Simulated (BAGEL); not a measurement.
**doublet [C2HF5]+ at 4 levels**

We compute a comparison of 4 runs (UHF/3-21G, ROHF/6-31G*, ROHF/cc-pVDZ, UHF/cc-pVDZ) of doublet [C2HF5]+. 

The calculation is run with BAGEL 1.2.2.

**1. Starting point**

The species is [C2HF5]+ (8 atoms), meant as a doublet with charge +1. SMILES of the parent species: `FC(F)C(F)(F)F`. The coordinates come from a PBE0-D4/def2-TZVP relaxation. That shape belongs to the parent species and isn't relaxed for this state.

Bond lengths: F1–C2 1.342 Å, C2–F3 1.342 Å, C2–C4 1.535 Å, C4–F5 1.331 Å, C4–F6 1.325 Å, C4–F7 1.331 Å, C2–H8 1.094 Å. Some angles: F1–C2–F3 109.0°, F1–C2–C4 109.0°, F3–C2–C4 109.0°, C2–C4–F5 109.6°, C2–C4–F6 111.5°, C2–C4–F7 109.6°, F5–C4–F6 108.8°, F5–C4–F7 108.5°, F6–C4–F7 108.8°, F1–C2–H8 109.7°.

**2. A single-point energy at UHF/3-21G (density fitting with cc-pvqz-jkfit) (run 1)**

Input file input.json:

```json
{ "bagel": [

{
  "title": "molecule",
  "basis": "3-21g",
  "df_basis": "cc-pvqz-jkfit",
  "angstrom": true,
  "geometry": [
    { "atom": "F", "xyz": [       1.108900,      -0.553860,       1.234420 ] },
    { "atom": "C", "xyz": [       0.191970,      -0.710550,       0.267130 ] },
    { "atom": "F", "xyz": [      -0.910270,      -1.264250,       0.795780 ] },
    { "atom": "C", "xyz": [      -0.167930,       0.666540,      -0.306450 ] },
    { "atom": "F", "xyz": [       0.918210,       1.227580,      -0.833280 ] },
    { "atom": "F", "xyz": [      -0.654150,       1.470010,       0.628030 ] },
    { "atom": "F", "xyz": [      -1.077870,       0.524920,      -1.267700 ] },
    { "atom": "H", "xyz": [       0.591130,      -1.360390,      -0.517920 ] }
  ]
},

{
  "title": "uhf",
  "charge": 1,
  "nopen": 1
},

{
  "title": "print",
  "file": "orbitals.molden",
  "orbitals": true
}

]}
```

Command:

```
$ BAGEL_NUM_THREADS=1 BAGEL input.json > input.out
```

The program printed:

```text
* using 1 threads per process

  ===============================================================
  ===============================================================

  *** Geometry ***

  { "atom" : "F", "xyz" : [      2.095517,     -1.046644,      2.332716 ] },
  { "atom" : "C", "xyz" : [      0.362771,     -1.342745,      0.504803 ] },
  { "atom" : "F", "xyz" : [     -1.720161,     -2.389086,      1.503806 ] },
[... 4 lines of this table left out ...]
  { "atom" : "H", "xyz" : [      1.117074,     -2.570765,     -0.978727 ] },

  Number of auxiliary basis functions:      793

  Since a DF basis is specified, we compute 2- and 3-index integrals:
    o Being stored without compression. Storage requirement is 0.027 GB

  Number of basis functions:       65
  Number of electrons      :       58

    * METHOD: MOLECULE                             0.69

  *** Open-shell HF ***

  === Nuclear Repulsion ===
   360.7080805058

      * DIIS with orbital gradients will be used.

  === UHF iteration (3-21g) ===
      0       -569.46309622          0.06969256           0.32
      1       -569.69911490          0.05322437           0.30
      2       -569.80288983          0.03672651           0.29
[... 24 lines of this table left out ...]
     27       -569.89161625          0.00000001           0.28
    * SCF iteration converged.

    * S^2 (UHF) is 0.7643

    * Permanent dipole moment:
           (   -0.532448,     1.248870,     0.427915) a.u.

    * METHOD: UHF                                  8.25

    * METHOD: PRINT                                0.01

  ===============================================================
```

Run time: 9.3 s. Hardware: 1 thread of Arm Neoverse V1, shared host; peak memory 0.14 GiB.

**3. The energy at ROHF/6-31G(d) (density fitting with cc-pvqz-jkfit, spherical functions) (run 2)**

Input file job.json:

```json
{ "bagel" : [

{
  "title" : "molecule",
  "basis" : "6-31gs.json",
  "df_basis" : "cc-pvqz-jkfit",
  "angstrom" : true,
  "geometry" : [
    { "atom" : "F", "xyz" : [    1.108900,   -0.553860,    1.234420 ] },
    { "atom" : "C", "xyz" : [    0.191970,   -0.710550,    0.267130 ] },
    { "atom" : "F", "xyz" : [   -0.910270,   -1.264250,    0.795780 ] },
    { "atom" : "C", "xyz" : [   -0.167930,    0.666540,   -0.306450 ] },
    { "atom" : "F", "xyz" : [    0.918210,    1.227580,   -0.833280 ] },
    { "atom" : "F", "xyz" : [   -0.654150,    1.470010,    0.628030 ] },
    { "atom" : "F", "xyz" : [   -1.077870,    0.524920,   -1.267700 ] },
    { "atom" : "H", "xyz" : [    0.591130,   -1.360390,   -0.517920 ] }
  ]
},
{ "title" : "rohf", "charge" : 1, "nopen" : 1 },
{ "title" : "print", "file" : "orbitals.molden", "orbitals" : true }

]}
```

The basis set 6-31G* is read from a file made from the Basis Set Exchange's data (not shown).

Command:

```
$ BAGEL_NUM_THREADS=1 BAGEL job.json > job.out
```

The program printed:

```text
* using 1 threads per process

  ===============================================================
  ===============================================================

  *** Geometry ***

  { "atom" : "F", "xyz" : [      2.095517,     -1.046644,      2.332716 ] },
  { "atom" : "C", "xyz" : [      0.362771,     -1.342745,      0.504803 ] },
  { "atom" : "F", "xyz" : [     -1.720161,     -2.389086,      1.503806 ] },
[... 4 lines of this table left out ...]
  { "atom" : "H", "xyz" : [      1.117074,     -2.570765,     -0.978727 ] },

  Number of auxiliary basis functions:      793

  Since a DF basis is specified, we compute 2- and 3-index integrals:
    o Being stored without compression. Storage requirement is 0.063 GB

  Number of basis functions:      100
  Number of electrons      :       58

    * METHOD: MOLECULE                             0.84

  *** Open-shell HF ***

  === Nuclear Repulsion ===
   360.7080805058

      * DIIS with orbital gradients will be used.

  === ROHF iteration (6-31gs.json) ===
      0       -572.49770407          0.05752185           0.48
      1       -572.70492909          0.04746794           0.48
      2       -572.83644254          0.03440472           0.48
[... 19 lines of this table left out ...]
     22       -572.99434570          0.00000000           0.45
    * SCF iteration converged.

    * S^2 (ROHF) is 0.7500

    * Permanent dipole moment:
           (   -0.479896,     1.109234,     0.412349) a.u.

    * METHOD: ROHF                                10.99

    * METHOD: PRINT                                0.03

  ===============================================================
```

Run time: 12 s. Hardware: 1 thread of Arm Neoverse V1, shared host; peak memory 0.21 GiB.

Run 3 isn't shown in full; the table further down has it.

**4. The energy at UHF/cc-pVDZ (density fitting with cc-pvqz-jkfit) (run 4)**

Input file hf.json:

```json
{ "bagel" : [

{
  "title" : "molecule",
  "basis" : "cc-pvdz.json",
  "df_basis" : "cc-pvqz-jkfit",
  "angstrom" : true,
  "geometry" : [
    { "atom" : "F", "xyz" : [    1.108900,   -0.553860,    1.234420 ] },
    { "atom" : "C", "xyz" : [    0.191970,   -0.710550,    0.267130 ] },
    { "atom" : "F", "xyz" : [   -0.910270,   -1.264250,    0.795780 ] },
    { "atom" : "C", "xyz" : [   -0.167930,    0.666540,   -0.306450 ] },
    { "atom" : "F", "xyz" : [    0.918210,    1.227580,   -0.833280 ] },
    { "atom" : "F", "xyz" : [   -0.654150,    1.470010,    0.628030 ] },
    { "atom" : "F", "xyz" : [   -1.077870,    0.524920,   -1.267700 ] },
    { "atom" : "H", "xyz" : [    0.591130,   -1.360390,   -0.517920 ] }
  ]
},
{ "title" : "uhf", "charge" : 1, "nopen" : 1 },
{ "title" : "print", "file" : "orbitals.molden", "orbitals" : true }

]}
```

The basis set cc-pVDZ is read from a file made from the Basis Set Exchange's data (not shown).

Command:

```
$ BAGEL_NUM_THREADS=1 BAGEL hf.json > hf.out
```

The program printed:

```text
* using 1 threads per process

  ===============================================================
  ===============================================================

  *** Geometry ***

  { "atom" : "F", "xyz" : [      2.095517,     -1.046644,      2.332716 ] },
  { "atom" : "C", "xyz" : [      0.362771,     -1.342745,      0.504803 ] },
  { "atom" : "F", "xyz" : [     -1.720161,     -2.389086,      1.503806 ] },
[... 4 lines of this table left out ...]
  { "atom" : "H", "xyz" : [      1.117074,     -2.570765,     -0.978727 ] },

  Number of auxiliary basis functions:      793

  Since a DF basis is specified, we compute 2- and 3-index integrals:
    o Being stored without compression. Storage requirement is 0.067 GB

  Number of basis functions:      103
  Number of electrons      :       58

    * METHOD: MOLECULE                             0.94

  *** Open-shell HF ***

  === Nuclear Repulsion ===
   360.7080805058

      * DIIS with orbital gradients will be used.

  === UHF iteration (cc-pvdz.json) ===
      0       -572.55104032          0.04372353           0.51
      1       -572.75841828          0.03733938           0.50
      2       -572.88582949          0.02627653           0.47
[... 23 lines of this table left out ...]
     26       -573.03012338          0.00000001           0.48
    * SCF iteration converged.

    * S^2 (UHF) is 0.7663

    * Permanent dipole moment:
           (   -0.500698,     1.176095,     0.399748) a.u.

    * METHOD: UHF                                 13.89

    * METHOD: PRINT                                0.03

  ===============================================================
```

Wall time 15 s (1 thread of Arm Neoverse V1, shared host); peak memory 0.22 GiB.

**5. Overview of the runs**

| run | level | energy (Eh) | ⟨S²⟩ | wall time |
| --- | --- | --- | --- | --- |
| 1 | UHF/3-21G (density fitting with cc-pvqz-jkfit) | -569.891616 | 0.764 | 9.3 s |
| 2 | ROHF/6-31G* (density fitting with cc-pvqz-jkfit, spherical functions) | -572.994346 | 0.750 | 12 s |
| 3 | ROHF/cc-pVDZ (density fitting with cc-pvqz-jkfit) | -573.023906 | 0.750 | 13 s |
| 4 | UHF/cc-pVDZ (density fitting with cc-pvqz-jkfit) | -573.030123 | 0.766 | 15 s |

**6. Outcome**

| quantity | value |
| --- | --- |
| run 4: total energy | -573.03012 Eh |
| run 4: ⟨S²⟩ | 0.766 |

In words: All runs together took 50 s, the longest 15 s.
